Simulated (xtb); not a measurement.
# CH2AlNO (SMILES O=C=[N][AlH2]) at GFN2-xTB

Aim: the vertical electron affinity of CH2AlNO at GFN2-xTB, from 2 runs. 

Program for the calculation: xtb 6.7.1.

21 further runs of the same task are left out: 21 set aside as unsound or not needed.

### Step 1. Starting point

CH2AlNO has 6 atoms, charge 0, and is taken as a singlet. SMILES: `O=C=[N][AlH2]`. The coordinates come from a PBE0-D4/def2-TZVP relaxation.

Bond lengths: O1–C2 1.166 Å, C2–N3 1.196 Å, N3–Al4 1.770 Å, Al4–H5 1.575 Å, Al4–H6 1.575 Å. Angles: O1–C2–N3 180.0°, C2–N3–Al4 179.7°, N3–Al4–H5 117.5°, N3–Al4–H6 117.5°, H5–Al4–H6 125.0°.

### Step 2. Energy and gradient at GFN2-xTB

input.xyz reads:

```xyz
6

O      1.70230000    -2.14670000     0.96630000
C      1.01970000    -1.28770000     0.57250000
N      0.31960000    -0.40690000     0.16830000
Al    -0.71610000     0.90080000    -0.42250000
H     -1.26380000     0.78580000    -1.89480000
H     -1.01970000     2.09050000     0.56410000
```

The run is started by

```sh
$ xtb input.xyz -u 0 --grad --gfn 2 > input.out 2> xtb.err
```

Output, cut to the lines that bear on the results:

```text
* xtb version 6.7.1
[...]
          :  # basis functions                  24          :
[...]
          :  # electrons                        20          :
[...]
          :  Hamiltonian                  GFN2-xTB          :
[...]
          :  net charge                          0          :
          :  unpaired electrons                  0          :
[...]
   *** convergence criteria satisfied after 12 iterations ***
[...]
         ::                     SUMMARY                     ::
         :::::::::::::::::::::::::::::::::::::::::::::::::::::
         :: total energy             -11.273783311687 Eh    ::
         :: gradient norm              0.043710365054 Eh/a0 ::
         :: HOMO-LUMO gap              4.848466588548 eV    ::
         ::.................................................::
         :: SCC energy               -11.423946407378 Eh    ::
         :: -> isotropic ES            0.048631208162 Eh    ::
         :: -> anisotropic ES          0.008532884165 Eh    ::
         :: -> anisotropic XC         -0.003514954811 Eh    ::
         :: -> dispersion             -0.002599533354 Eh    ::
         :: repulsion energy           0.150163095691 Eh    ::
         :: add. restraining           0.000000000000 Eh    ::
         :: total charge              -0.000000000000 e     ::
         :::::::::::::::::::::::::::::::::::::::::::::::::::::
[...]
        10        2.0000           -0.4246605             -11.5556 (HOMO)
        11                         -0.2464826              -6.7071 (LUMO)
[...]
     #   Z          covCN         q      C6AA      α(0)
     1   8 O        0.856    -0.259    19.060     5.853
     2   6 C        1.788     0.344    23.588     7.850
     3   7 N        1.695    -0.265    27.586     7.763
     4  13 Al       2.555     0.411    93.734    19.829
     5   1 H        0.874    -0.115     6.164     3.887
     6   1 H        0.874    -0.115     6.166     3.888
[...]
     #   Z sym  total        # sym  WBO       # sym  WBO       # sym  WBO
 ---------------------------------------------------------------------------
     1   8 O    2.351 --     2 C    1.922     3 N    0.332
     2   6 C    3.943 --     3 N    1.938     1 O    1.922
     3   7 N    3.446 --     2 C    1.938     4 Al   1.122     1 O    0.332
     4  13 Al   3.107 --     3 N    1.122     5 H    0.904     6 H    0.904
     5   1 H    0.987 --     4 Al   0.904
     6   1 H    0.987 --     4 Al   0.904
 ---------------------------------------------------------------------------
[...]
molecular dipole:
                 x           y           z       tot (Debye)
 q only:       -0.388       0.489      -0.223
   full:       -0.386       0.486      -0.221       1.674
molecular quadrupole (traceless):
[...]
          | TOTAL ENERGY              -11.273783311687 Eh   |
          | GRADIENT NORM               0.043710365054 Eh/α |
          | HOMO-LUMO GAP               4.848466588548 eV   |
           -------------------------------------------------
[...]
```

Standard error:

```text
normal termination of xtb
```

It took 0.042 s on 1 thread of Intel Xeon Platinum 8259CL at 2.50GHz (Skylake/Cascade Lake), shared host.

### Step 3. The doublet anion, same level

struc.tmol reads:

```
$coord
      3.216880781950     -4.056675071734      1.826042354226  o
      1.926953729281     -2.433400330681      1.081868206348  c
      0.603956469430     -0.768929560110      0.318040906775  n
     -1.353232877845      1.702265293063     -0.798409287654  al
     -2.388235876302      1.484946788731     -3.580653060941  h
     -1.926953729281      3.950472463530      1.065994506901  h
$end
```

The run is started by

```sh
$ xtb struc.tmol --json -c -1 -u 1 --grad | tee out.txt
```

Output, cut to the lines that bear on the results:

```text
* xtb version 6.7.1
[...]
          :  # basis functions                  24          :
[...]
          :  # electrons                        21          :
[...]
          :  Hamiltonian                  GFN2-xTB          :
[...]
          :  net charge                         -1          :
          :  unpaired electrons                  1          :
[...]
   *** convergence criteria satisfied after 19 iterations ***
[...]
         ::                     SUMMARY                     ::
         :::::::::::::::::::::::::::::::::::::::::::::::::::::
         :: total energy             -11.405179559574 Eh    ::
         :: gradient norm              0.088409343477 Eh/a0 ::
         :: HOMO-LUMO gap              0.101358825693 eV    ::
         ::.................................................::
         :: SCC energy               -11.555342655261 Eh    ::
         :: -> isotropic ES            0.150364819799 Eh    ::
         :: -> anisotropic ES          0.009601070219 Eh    ::
         :: -> anisotropic XC          0.003727356997 Eh    ::
         :: -> dispersion             -0.004277017324 Eh    ::
         :: repulsion energy           0.150163095687 Eh    ::
         :: add. restraining           0.000000000000 Eh    ::
         :: total charge              -1.000000000216 e     ::
         :::::::::::::::::::::::::::::::::::::::::::::::::::::
[...]
        11        0.8764           -0.0187689              -0.5107 (HOMO)
        12        0.1233           -0.0150440              -0.4094 (LUMO)
[...]
     #   Z          covCN         q      C6AA      α(0)
     1   8 o        0.856    -0.419    22.062     6.297
     2   6 c        1.788     0.282    24.777     8.045
     3   7 n        1.695    -0.353    29.881     8.079
     4  13 al       2.555     0.163    99.459    20.425
     5   1 h        0.874    -0.336    30.125     8.594
     6   1 h        0.874    -0.337    30.226     8.608
[...]
molecular dipole:
                 x           y           z       tot (Debye)
 q only:        0.214      -0.268       0.143
   full:        0.308      -0.386       0.198       1.353
molecular quadrupole (traceless):
[...]
          | TOTAL ENERGY              -11.405179559574 Eh   |
          | GRADIENT NORM               0.088409343477 Eh/α |
          | HOMO-LUMO GAP               0.101358825693 eV   |
           -------------------------------------------------
[...]
```

Standard error:

```text
normal termination of xtb
```

It took 0.042 s on 1 thread of Intel Xeon Platinum 8259CL at 2.50GHz (Skylake/Cascade Lake), shared host.

### Step 4. Summary of results

Level: GFN2-xTB.

| quantity | value |
| --- | --- |
| singlet CH2AlNO: total energy | -11.27378 Eh |
| singlet CH2AlNO: dipole moment | 1.67 D |
| singlet CH2AlNO: HOMO energy | -11.56 eV |
| singlet CH2AlNO: LUMO energy | -6.71 eV |
| singlet CH2AlNO: HOMO–LUMO gap | 4.85 eV |
| singlet CH2AlNO: dispersion energy | -6.83 kJ/mol |
| singlet CH2AlNO: largest force on an atom | 1.577 eV/Å |
| singlet CH2AlNO: mean polarisability (D4 model) | 49.1 bohr³ |
| doublet anion: total energy | -11.40518 Eh |
| doublet anion: HOMO energy (partly filled) | -0.51 eV |
| doublet anion: LUMO energy | -0.41 eV |
| doublet anion: dispersion energy | -11.23 kJ/mol |
| doublet anion: largest force on an atom | 2.605 eV/Å |
| doublet anion: mean polarisability (D4 model) | 60.0 bohr³ |
| vertical electron affinity (to the doublet anion) | 3.575 eV |

In words: At fixed nuclei the extra electron is bound by 3.58 eV (82 kcal/mol). The largest force (singlet CH2AlNO) is 1.58 eV/Å: the shape isn't a stationary point for this species at this level. A minimal valence basis can't be trusted even for the sign of an electron affinity. xTB total energies overstate such differences by several eV unless an empirical shift is taken off; none is applied here. Mulliken charges (singlet CH2AlNO) run from -0.26 on N3 to +0.41 on Al4. Mulliken charges (doublet anion) run from -0.42 on O1 to +0.28 on C2.
